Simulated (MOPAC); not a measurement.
**SiHClOF (SMILES O[Si](F)Cl) at MNDO**

Aim: the vertical ionisation energy of SiHClOF at MNDO, from 2 runs. 

The calculation is run with MOPAC 23.2.5.

13 further runs of the same task are left out: 13 set aside as unsound or not needed.

**1. The molecule**

SiHClOF has 5 atoms, charge 0, and is taken as a doublet. As SMILES, `O[Si](F)Cl`. The shape was relaxed beforehand at MNDO. This is one conformer, not always the lowest.

Bond lengths: O1–Si2 1.621 Å, Si2–F3 1.579 Å, Si2–Cl4 2.100 Å, O1–H5 0.931 Å. Angles: O1–Si2–F3 104.9°, O1–Si2–Cl4 116.2°, F3–Si2–Cl4 115.3°, Si2–O1–H5 128.9°.

**2. The harmonic vibrations at MNDO**

Contents of clfhosi.mop:

```
THERMO(200,600,200) FORCE UHF MNDO AUX(PRECISION=9) THREADS=1
job ClFHOSi

O      0.170198 1     1.146627 1     0.070364 1
Si     0.028481 1    -0.435519 1     0.393234 1
F      1.040807 1    -1.143948 1    -0.589940 1
Cl    -1.922819 1    -1.211072 1     0.384371 1
H      0.699097 1     1.566913 1    -0.570475 1
```

Command:

```
$ mopac clfhosi.mop
```

clfhosi.out:

```text
MOPAC v23.2.5
MNDO CALCULATION RESULTS
[...]
           Empirical Formula: H O Si F Cl  =     5 atoms
      MOLECULAR POINT GROUP   :   C1
[...]
 DIPOLE           X         Y         Z       TOTAL
 POINT-CHG.    -0.474    -0.190     3.280     3.319
 HYBRID        -1.020     1.773    -0.794     2.195
 SUM           -1.495     1.584     2.486     3.305
          GRADIENT NORM =   0.07461
[...]
          ZERO POINT ENERGY      12.230 KCAL/MOL
[...]
 FREQUENCY           180.92         O 1 -- Si2         +53.4% (267.6%)      1.1%
[...]
 FREQUENCY           212.31         O 1 -- Si2         +45.5% (115.3%)      0.0%
[...]
 FREQUENCY           803.74         O 1 -- H 5         +63.7% ( 94.8%)      0.2%
[...]
 FREQUENCY          1036.28         Si2 -- F 3         +66.9% ( 97.9%)     99.3%
[...]
 FREQUENCY          1041.32         O 1 -- Si2         +51.5% ( 89.2%)     89.4%
[...]
 FREQUENCY          4119.14         O 1 -- H 5         +99.6% (100.0%)     99.9%
[...]
   TEMP. (K)   PARTITION FUNCTION   H.O.F.    ENTHALPY  HEAT CAPACITY ENTROPY
                                   KCAL/MOL   CAL/MOLE    CAL/K/MOL  CAL/K/MOL
 298.00  VIB.     0.4849D+01                  1423.8060     9.4765     7.9154
         ROT.     0.1136D+06                   888.2803     2.9808    26.1135
         INT.     0.5511D+06                  2312.0863    12.4573    34.0289
         TRA.     0.9602D+27                  1480.4672     4.9680    39.7022
         TOT.                     -186.442    3792.5534    17.4253    73.7310
 200.00  VIB.     0.2222D+01                   609.9971     6.9891     4.6368
         ROT.     0.6248D+05                   596.1613     2.9808    24.9249
[...]
           FORCE CONSTANT IN CARTESIAN COORDINATES (Millidynes/A)
    ATOM   CHEMICAL       X               Y               Z
   NUMBER   SYMBOL  FORCE CONSTANT  FORCE CONSTANT  FORCE CONSTANT
      1       O        9.475165        6.226279        0.236602
      2      Si        7.295054        7.852500        1.879661
      3       F        0.945882        6.677161        0.173602
      4      Cl        0.623449        0.945551        1.300129
      5       H        4.262132        5.639251        0.057582
[...]
 * JOB ENDED NORMALLY *
[...]
```

Wall time 0.08 s (1 thread of Intel Xeon 6975P-C (Granite Rapids), shared host).

**3. The singlet cation: a single-point energy at MNDO**

Contents of job.mop:

```
CHARGE=1 1SCF DISP MNDO AUX(PRECISION=6) THREADS=1
ClFHOSi, MNDO

O 0.170198 1 1.146627 1 0.070364 1
Si 0.028481 1 -0.435519 1 0.393234 1
F 1.040807 1 -1.143948 1 -0.589940 1
Cl -1.922819 1 -1.211072 1 0.384371 1
H 0.699097 1 1.566913 1 -0.570475 1
```

Command:

```
$ mopac job.mop
```

job.out:

```text
MOPAC v23.2.5
MNDO CALCULATION RESULTS
[...]
           Empirical Formula: H O Si F Cl  =     5 atoms
      MOLECULAR POINT GROUP   :   C1
[...]
     SCF FIELD WAS ACHIEVED
[...]
                              SUM =         25.86422 KCAL/MOL = FINAL HEAT OF FORMATION
          TOTAL ENERGY            =      -1252.91266 EV
          ELECTRONIC ENERGY       =      -2589.63575 EV
          CORE-CORE REPULSION     =       1336.72309 EV
          COSMO AREA              =        107.60 SQUARE ANGSTROMS
          COSMO VOLUME            =         94.78 CUBIC ANGSTROMS
          IONIZATION POTENTIAL    =         18.956663 EV
          HOMO LUMO ENERGIES (EV) =        -18.957 -9.004
          NO. OF FILLED LEVELS    =         12
          MOLECULAR WEIGHT        =         99.5442         POINT GROUP:  C1
[...]
                             CARTESIAN COORDINATES
   1    O        0.170198000     1.146627000     0.070364000
   2   Si        0.028481000    -0.435519000     0.393234000
   3    F        1.040807000    -1.143948000    -0.589940000
   4   Cl       -1.922819000    -1.211072000     0.384371000
   5    H        0.699097000     1.566913000    -0.570475000
           Empirical Formula: H O Si F Cl  =     5 atoms
      MOLECULAR POINT GROUP   :   C1
[...]
              NET ATOMIC CHARGES AND DIPOLE CONTRIBUTIONS
  ATOM NO.   TYPE          CHARGE      No. of ELECS.   s-Pop       p-Pop
    1          O          -0.589782        6.5898     1.76278     4.82700
    2         Si           1.845044        2.1550     0.89765     1.25731
    3          F          -0.431797        7.4318     1.86212     5.56967
    4         Cl          -0.121665        7.1217     1.99020     5.13147
    5          H           0.298200        0.7018     0.70180
 DIPOLE           X         Y         Z       TOTAL
 POINT-CHG.     1.868     0.966     2.791     3.495
 HYBRID         1.224     0.201    -0.014     1.240
 SUM            3.092     1.167     2.778     4.317
[...]
 * JOB ENDED NORMALLY *
[...]
```

It took 0.04 s on 1 thread of Intel Xeon 6975P-C (Granite Rapids), shared host.

**4. Summary of results**

Level: MNDO.

| quantity | value |
| --- | --- |
| run 2, MNDO: heat of formation | -186.4 kcal/mol |
| run 2, MNDO: lowest harmonic wavenumber | 181 cm⁻¹ |
| run 2, MNDO: highest harmonic wavenumber | 4119 cm⁻¹ |
| run 2, MNDO: zero-point energy | 51.2 kJ/mol |
| singlet cation: total energy | -46.04369 Eh |
| singlet cation: HOMO energy | -18.96 eV |
| singlet cation: LUMO energy | -9.00 eV |
| singlet cation: HOMO–LUMO gap | 9.95 eV |
| singlet cation: heat of formation | 25.9 kcal/mol |
| vertical ionisation energy (to the singlet cation) | 9.206 eV |

**Reading.** Removing an electron at fixed nuclei costs 9.21 eV (212 kcal/mol). Only the singlet of the ionised species was computed; a triplet could lie lower. All 9 modes (run 2, MNDO) are real, so the shape is a minimum at this level.
